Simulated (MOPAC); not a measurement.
# C3H5BO (SMILES C=C1CBO1): PM6-D3H4

Aim: the electrostatic solvation energy at fixed shape (COSMO, water) of C3H5BO at PM6-D3H4, from 2 runs. The job is set up through an ASE script.

Program for the calculation: MOPAC 23.2.5.

8 further runs of the same task are left out: 1 that didn't finish, 7 set aside as unsound or not needed.

## (1) The system as given

C3H5BO: 10 atoms, total charge 0, spin state singlet. As SMILES, `C=C1CBO1`. The shape is that of a GFN2-xTB optimisation.

Bond lengths: C1–C2 1.316 Å, C2–C3 1.510 Å, C3–B4 1.596 Å, C2–O5 1.393 Å, B4–O5 1.368 Å, C1–H6 1.075 Å, C1–H7 1.075 Å, C3–H8 1.088 Å, C3–H9 1.088 Å, B4–H10 1.164 Å. Some angles: C1–C2–C3 136.9°, C1–C2–O5 127.2°, C3–C2–O5 95.9°, C2–C3–B4 79.3°, C3–B4–O5 93.1°, C2–O5–B4 91.7°, C2–C1–H6 121.6°, C2–C1–H7 120.5°, C2–C3–H8 113.6°, C2–C3–H9 113.7°.

## (2) Energy and forces at PM6-D3H4

Input file calc.py:

```python
from ase.calculators.mopac import MOPAC
from ase import Atoms

mol = Atoms(
    ['C', 'C', 'C', 'B', 'O', 'H', 'H', 'H', 'H', 'H'],
    positions=[
        [-1.574520, 0.732340, -0.127660],
        [-0.343080, 0.271370, -0.169900],
        [0.498330, -0.698530, 0.624880],
        [1.548070, -0.232180, -0.482770],
        [0.651190, 0.605110, -1.087140],
        [-1.933840, 1.448460, -0.844890],
        [-2.255680, 0.397990, 0.633250],
        [0.118830, -1.718150, 0.610870],
        [0.640990, -0.405490, 1.662760],
        [2.649730, -0.400930, -0.819410],
    ],
)
calc = MOPAC(label="job", method="PM6-D3H4", task="1SCF GRADIENTS AUX(PRECISION=6) THREADS=1")
mol.calc = calc
e = mol.get_potential_energy()
print(f"heat of formation: {e:.6f} eV")
print("forces (eV/A):")
for sym, f in zip(mol.get_chemical_symbols(), mol.get_forces()):
    print(f"{sym:2s} {f[0]:10.5f} {f[1]:10.5f} {f[2]:10.5f}")
print("dipole (e A):", mol.get_dipole_moment().round(4))
homo, lumo = calc.get_homo_lumo_levels()
print(f"HOMO {homo:.3f} eV, LUMO {lumo:.3f} eV, gap {lumo - homo:.3f} eV")
```

The run is started by

```console
export ASE_MOPAC_COMMAND="mopac PREFIX.mop > /dev/null 2>&1"
python calc.py
```

Log:

```text
heat of formation: -1.245981 eV
forces (eV/A):
C    -3.10596    1.24535   -0.00161
C     2.48364   -1.71706    0.91094
C    -0.53683   -0.09945    0.38121
B     1.51732   -1.12184    0.65410
O    -0.40049    1.87190   -2.15459
H    -0.21220    0.24344   -0.19837
H    -0.31536   -0.03771    0.20671
H     0.05589   -0.46046   -0.17748
H     0.31366    0.18862    0.33864
H     0.20032   -0.11280    0.04043
dipole (e A): [ 0.0431 -0.2013  0.2303]
HOMO -10.134 eV, LUMO 0.385 eV, gap 10.519 eV
```

The calculator wrote job.mop:

```
PM6-D3H4 1SCF GRADIENTS AUX(PRECISION=6) THREADS=1 DISP RELSCF=0.0001 
Title: ASE calculation

 C  -1.57452 1 0.73234 1 -0.12766 1
 C  -0.34308 1 0.27137 1 -0.1699 1
 C  0.49833 1 -0.69853 1 0.62488 1
 B  1.54807 1 -0.23218 1 -0.48277 1
 O  0.65119 1 0.60511 1 -1.08714 1
 H  -1.93384 1 1.44846 1 -0.84489 1
 H  -2.25568 1 0.39799 1 0.63325 1
 H  0.11883 1 -1.71815 1 0.61087 1
 H  0.64099 1 -0.40549 1 1.66276 1
 H  2.64973 1 -0.40093 1 -0.81941 1
```

Run time: 0.28 s. Hardware: 1 thread of Arm Neoverse N1, shared host.

## (3) Energy and forces at PM6-D3H4 (COSMO water)

Input file mol.xyz:

```xyz
10

C     -1.574520     0.732340    -0.127660
C     -0.343080     0.271370    -0.169900
C      0.498330    -0.698530     0.624880
B      1.548070    -0.232180    -0.482770
O      0.651190     0.605110    -1.087140
H     -1.933840     1.448460    -0.844890
H     -2.255680     0.397990     0.633250
H      0.118830    -1.718150     0.610870
H      0.640990    -0.405490     1.662760
H      2.649730    -0.400930    -0.819410
```

Input file mopac_ase.py:

```python
from ase.calculators.mopac import MOPAC
from ase.io import read

atoms = read("mol.xyz")
calc = MOPAC(label="job", method="PM6-D3H4", task="1SCF GRADIENTS EPS=78.4 AUX(PRECISION=6) THREADS=1")
atoms.calc = calc
energy = atoms.get_potential_energy()
print(f"heat of formation: {energy:.6f} eV")
print("forces (eV/A):")
for sym, f in zip(atoms.get_chemical_symbols(), atoms.get_forces()):
    print(f"{sym:2s} {f[0]:10.5f} {f[1]:10.5f} {f[2]:10.5f}")
print("dipole (e A):", atoms.get_dipole_moment().round(4))
homo, lumo = calc.get_homo_lumo_levels()
print(f"HOMO {homo:.3f} eV, LUMO {lumo:.3f} eV, gap {lumo - homo:.3f} eV")
```

The run is started by

```console
export ASE_MOPAC_COMMAND="mopac PREFIX.mop > /dev/null 2>&1"
python mopac_ase.py
```

Log:

```text
heat of formation: -1.364293 eV
forces (eV/A):
C    -3.02110    1.29893   -0.11198
C     2.41936   -1.82588    1.08173
C    -0.51378    0.04272    0.18855
B     1.72307   -1.38359    0.87164
O    -0.58049    2.09108   -2.33339
H    -0.24921    0.25702   -0.19741
H    -0.34037   -0.06339    0.25239
H     0.03498   -0.51209   -0.16617
H     0.31557    0.19377    0.39633
H     0.21197   -0.09856    0.01831
dipole (e A): [ 0.0804 -0.2642  0.2906]
HOMO -10.290 eV, LUMO 0.379 eV, gap 10.669 eV
```

The calculator wrote job.mop:

```
PM6-D3H4 1SCF GRADIENTS EPS=78.4 AUX(PRECISION=6) THREADS=1 DISP RELSCF=0.0001 
Title: ASE calculation

 C  -1.57452 1 0.73234 1 -0.12766 1
 C  -0.34308 1 0.27137 1 -0.1699 1
 C  0.49833 1 -0.69853 1 0.62488 1
 B  1.54807 1 -0.23218 1 -0.48277 1
 O  0.65119 1 0.60511 1 -1.08714 1
 H  -1.93384 1 1.44846 1 -0.84489 1
 H  -2.25568 1 0.39799 1 0.63325 1
 H  0.11883 1 -1.71815 1 0.61087 1
 H  0.64099 1 -0.40549 1 1.66276 1
 H  2.64973 1 -0.40093 1 -0.81941 1
```

Wall time 1 s (1 thread of Arm Neoverse N1, shared host).

## (4) Summary of results

Level: PM6-D3H4.

| quantity | value |
| --- | --- |
| gas phase: total energy | -28.73349 Eh |
| gas phase: dipole moment | 1.48 D |
| gas phase: HOMO energy | -10.13 eV |
| gas phase: LUMO energy | 0.39 eV |
| gas phase: HOMO–LUMO gap | 10.52 eV |
| gas phase: dispersion energy | -3.11 kJ/mol |
| gas phase: heat of formation at this unrelaxed shape | -28.7 kcal/mol |
| gas phase: largest force on an atom | 3.346 eV/Å |
| COSMO, water: total energy | -28.73784 Eh |
| COSMO, water: dipole moment | 1.93 D |
| COSMO, water: HOMO energy | -10.29 eV |
| COSMO, water: LUMO energy | 0.38 eV |
| COSMO, water: HOMO–LUMO gap | 10.67 eV |
| COSMO, water: dispersion energy | -3.11 kJ/mol |
| COSMO, water: heat of formation at this unrelaxed shape | -31.5 kcal/mol |
| COSMO, water: largest force on an atom | 3.290 eV/Å |
| energy change from gas to solvent at fixed shape | -0.118 eV |

What this shows: The solvent model (COSMO, water) lowers the energy by 0.12 eV (−2.7 kcal/mol) at the same shape. It holds the electrostatic part alone, without cavity or dispersion terms. The largest force (COSMO, water) is 3.29 eV/Å: the shape isn't a stationary point for this species at this level. The largest force (gas phase) is 3.35 eV/Å: the shape isn't a stationary point for this species at this level.
